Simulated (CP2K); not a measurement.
# CHBrSe (SMILES [Se]=CBr) at IPEA1-xTB

Aim: the energy difference between two shapes of CHBrSe at IPEA1-xTB, from 2 runs. 

The results are computed with CP2K 2026.2.

2 further runs of the same task are left out: 2 that didn't finish.

**1. The structure to begin with**

CHBrSe: 4 atoms, total charge 0, spin state singlet. SMILES: `[Se]=CBr`. Geometry: a GFN2-xTB relaxation, a rough one for these elements and not checked as a minimum.

Bond lengths: Se1–C2 1.740 Å, C2–Br3 1.887 Å, C2–H4 1.083 Å. Angles: Se1–C2–Br3 125.7°, Se1–C2–H4 123.1°, Br3–C2–H4 111.3°.

**2. A single-point energy at IPEA1-xTB**

molecule.pdb

```
HETATM    1 Se   MOL A   1       0.862  -0.742   1.310  1.00  0.00          SE
HETATM    2 C    MOL A   1      -0.076  -0.135  -0.024  1.00  0.00           C
HETATM    3 Br   MOL A   1       0.013   1.614  -0.726  1.00  0.00          BR
HETATM    4 H    MOL A   1      -0.799  -0.737  -0.560  1.00  0.00           H
END
```

qs.inp

```
&GLOBAL
 PROJECT qs
 RUN_TYPE ENERGY
 PRINT_LEVEL MEDIUM
&END GLOBAL
&FORCE_EVAL
 METHOD Quickstep
 &DFT
  &QS
   METHOD XTB
   EPS_DEFAULT 1.0E-10
   &XTB
    GFN_TYPE TBLITE
    &TBLITE
     METHOD IPEA1
    &END TBLITE
    CHECK_ATOMIC_CHARGES F
   &END XTB
  &END QS
  # no periodic images
  &POISSON
   PERIODIC NONE
   POISSON_SOLVER ANALYTIC
  &END POISSON
  &SCF
   SCF_GUESS ATOMIC
   EPS_SCF 1.0E-06
   MAX_SCF 150
   ADDED_MOS 4
   &DIAGONALIZATION
    ALGORITHM STANDARD
   &END DIAGONALIZATION
   &MIXING
    METHOD DIRECT_P_MIXING
    ALPHA 0.4
   &END MIXING
   &SMEAR ON
    METHOD FERMI_DIRAC
    ELECTRONIC_TEMPERATURE [K] 300
   &END SMEAR
  &END SCF
  # extra output
  &PRINT
   &MOMENTS
    PERIODIC F
    REFERENCE COM
    MAX_MOMENT 1
   &END MOMENTS
   &MO ON
    ENERGIES T
    OCCUPATION_NUMBERS T
    NDIGITS 6
    &EACH
     QS_SCF 0
    &END EACH
    ADD_LAST NUMERIC
   &END MO
   &HIRSHFELD OFF
   &END HIRSHFELD
  &END PRINT
 &END DFT
 # structure
 &SUBSYS
  # box in angstrom
  &CELL
   ABC 17.7 18.4 18
   PERIODIC NONE
  &END CELL
  &TOPOLOGY
   COORD_FILE_NAME molecule.pdb
   COORD_FILE_FORMAT PDB
   CONN_FILE_FORMAT OFF
   &CENTER_COORDINATES
   &END CENTER_COORDINATES
  &END TOPOLOGY
 &END SUBSYS
&END FORCE_EVAL
```

The run is started by

```
$ OMP_NUM_THREADS=1 cp2k.psmp qs.inp > qs.out
```

Log:

```text
CP2K| version string:                                       CP2K version 2026.2
[...]
 GLOBAL| Method name                                                        CP2K
[...]
 GLOBAL| Run type                                                         ENERGY
[...]
                             - Atoms:                                          4
[...]
                             - Spherical basis functions:                     25
[...]
 Number of electrons:                                                         18
[...]
  *** SCF run converged in    12 steps ***
[...]
  Fermi energy:                                                -0.35231823623322
[...]
 TB_DIPOLE| Moment [Debye]         -0.73381237      -0.16844566      -0.74799226
 TB_DIPOLE| Derivative [a.u.]       0.00000000       0.00000000       0.00000000
[...]
 ENERGY| Total FORCE_EVAL ( QS ) energy [hartree]            -10.287118693624000
[...]
```

Wall time 1.2 s (1 thread of Intel Xeon Platinum 8259CL at 2.50GHz (Skylake/Cascade Lake), shared host); peak memory 0.19 GiB.

**3. The distorted shape, same level**

molecule.pdb

```
HETATM    1 Se   MOL A   1       0.871  -0.676   1.314  1.00  0.00          SE
HETATM    2 C    MOL A   1      -0.039  -0.136   0.060  1.00  0.00           C
HETATM    3 Br   MOL A   1       0.043   1.653  -0.631  1.00  0.00          BR
HETATM    4 H    MOL A   1      -0.835  -0.704  -0.586  1.00  0.00           H
END
```

run.inp

```
&GLOBAL
  PROJECT run
  RUN_TYPE ENERGY
  PRINT_LEVEL MEDIUM
&END GLOBAL

&FORCE_EVAL
  METHOD Quickstep
  &DFT
    &QS
      METHOD XTB
      EPS_DEFAULT 1.0E-10
      &XTB
        GFN_TYPE TBLITE
        &TBLITE
          METHOD IPEA1
        &END TBLITE
        CHECK_ATOMIC_CHARGES F
      &END XTB
    &END QS
    &POISSON
      PERIODIC NONE
      POISSON_SOLVER ANALYTIC
    &END POISSON
    &SCF
      SCF_GUESS ATOMIC
      EPS_SCF 1.0E-06
      MAX_SCF 150
      ADDED_MOS 4
      &DIAGONALIZATION
        ALGORITHM STANDARD
      &END DIAGONALIZATION
      &MIXING
        METHOD DIRECT_P_MIXING
        ALPHA 0.4
      &END MIXING
      &SMEAR ON
        METHOD FERMI_DIRAC
        ELECTRONIC_TEMPERATURE [K] 300
      &END SMEAR
    &END SCF
    &PRINT
      &MOMENTS
        PERIODIC F
        REFERENCE COM
        MAX_MOMENT 1
      &END MOMENTS
      &MO ON
        ENERGIES T
        OCCUPATION_NUMBERS T
        NDIGITS 6
        &EACH
          QS_SCF 0
        &END EACH
        ADD_LAST NUMERIC
      &END MO
      &HIRSHFELD OFF
      &END HIRSHFELD
    &END PRINT
  &END DFT
  &SUBSYS
    &CELL
      ABC 17.7 18.4 17.9
      PERIODIC NONE
    &END CELL
    &TOPOLOGY
      COORD_FILE_NAME molecule.pdb
      COORD_FILE_FORMAT PDB
      CONN_FILE_FORMAT OFF
      &CENTER_COORDINATES
      &END CENTER_COORDINATES
    &END TOPOLOGY
  &END SUBSYS
&END FORCE_EVAL
```

The run is started by

```
$ OMP_NUM_THREADS=1 cp2k.psmp run.inp > run.out
```

Log:

```text
CP2K| version string:                                       CP2K version 2026.2
[...]
 GLOBAL| Method name                                                        CP2K
[...]
 GLOBAL| Run type                                                         ENERGY
[...]
                             - Atoms:                                          4
[...]
                             - Spherical basis functions:                     25
[...]
 Number of electrons:                                                         18
[...]
  *** SCF run converged in    15 steps ***
[...]
  Fermi energy:                                                -0.34146100111280
[...]
 TB_DIPOLE| Moment [Debye]         -0.58703326      -0.43424446      -0.46789274
 TB_DIPOLE| Derivative [a.u.]       0.00000000       0.00000000       0.00000000
[...]
 ENERGY| Total FORCE_EVAL ( QS ) energy [hartree]            -10.268127702319779
[...]
```

It took 1.1 s on 1 thread of Intel Xeon Platinum 8259CL at 2.50GHz (Skylake/Cascade Lake), shared host; peak memory 0.19 GiB.

**4. What came out**

At IPEA1-xTB:

| quantity | value |
| --- | --- |
| first shape: total energy | -10.28712 Eh |
| first shape: dipole moment (from atomic charges alone) | 1.06 D |
| first shape: HOMO energy | -10.91 eV |
| first shape: LUMO energy | -8.69 eV |
| first shape: HOMO–LUMO gap | 2.22 eV |
| distorted shape: total energy | -10.26813 Eh |
| distorted shape: dipole moment (from atomic charges alone) | 0.87 D |
| distorted shape: HOMO energy | -10.96 eV |
| distorted shape: LUMO energy | -8.40 eV |
| distorted shape: HOMO–LUMO gap | 2.56 eV |
| energy change with the atoms displaced | 0.517 eV |

What this shows: With the atoms displaced the energy rises by 0.52 eV (11.9 kcal/mol). The first shape isn't relaxed at this level, so the change isn't measured from a minimum. The dipole (first shape) comes from point charges on the atoms alone, without atomic dipoles, so it is partial. The dipole (distorted shape) comes from point charges on the atoms alone, without atomic dipoles, so it is partial.
